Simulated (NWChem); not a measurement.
# C2H7AlO; SMILES [CH3][Al]([CH3])[OH]

```xyz
11

Al     0.0480    -0.0045     0.0005
C     -0.9966    -1.6505    -0.0004
H     -0.3509    -2.5415    -0.0367
H     -1.6840    -1.6945    -0.8622
H     -1.6263    -1.7274     0.9025
C     -0.7557     1.7818     0.0002
H     -1.3599     1.9356    -0.9110
H     -0.0228     2.6025     0.0521
H     -1.4486     1.9002     0.8511
O      1.7484    -0.2125    -0.0005
H      2.3942     0.4954     0.0029
```
Atoms are numbered in this order, from 1.

Computed with NWChem. Pople sets run with spherical d functions. The geometry was optimised at PBE0/def2-SVP. Total energies compare along this basis series because the functional is fixed.

```json
[
 {"level": "TPSS/STO-3G", "basis functions": "31", "energy (Ha)": "-393.2742", "highest occupied level (eV)": "(withheld)", "orbital gap (eV)": "(withheld)", "dipole (D)": "(withheld)"},
 {"level": "TPSS/3-21G", "basis functions": "54", "energy (Ha)": "-396.0041", "highest occupied level (eV)": "-6.12", "orbital gap (eV)": "5.82", "dipole (D)": "1.50"},
 {"level": "TPSS/6-31G*", "basis functions": "74", "energy (Ha)": "-398.1587", "highest occupied level (eV)": "-6.18", "orbital gap (eV)": "5.81", "dipole (D)": "1.30"},
 {"level": "TPSS/6-31+G*", "basis functions": "90", "energy (Ha)": "-398.1706", "highest occupied level (eV)": "-6.43", "orbital gap (eV)": "5.56", "dipole (D)": "1.41"},
 {"level": "TPSS/6-311G**", "basis functions": "122", "energy (Ha)": "-398.2391", "highest occupied level (eV)": "-6.41", "orbital gap (eV)": "5.88", "dipole (D)": "1.31"},
 {"level": "TPSS/6-311++G**", "basis functions": "145", "energy (Ha)": "-398.2443", "highest occupied level (eV)": "-6.50", "orbital gap (eV)": "5.56", "dipole (D)": "1.37"}
]
```

### Question
Fill in the missing entries.

### Answer

- TPSS/STO-3G, highest occupied level (eV): -2.49
- TPSS/STO-3G, orbital gap (eV): 6.93
- TPSS/STO-3G, dipole (D): 1.12
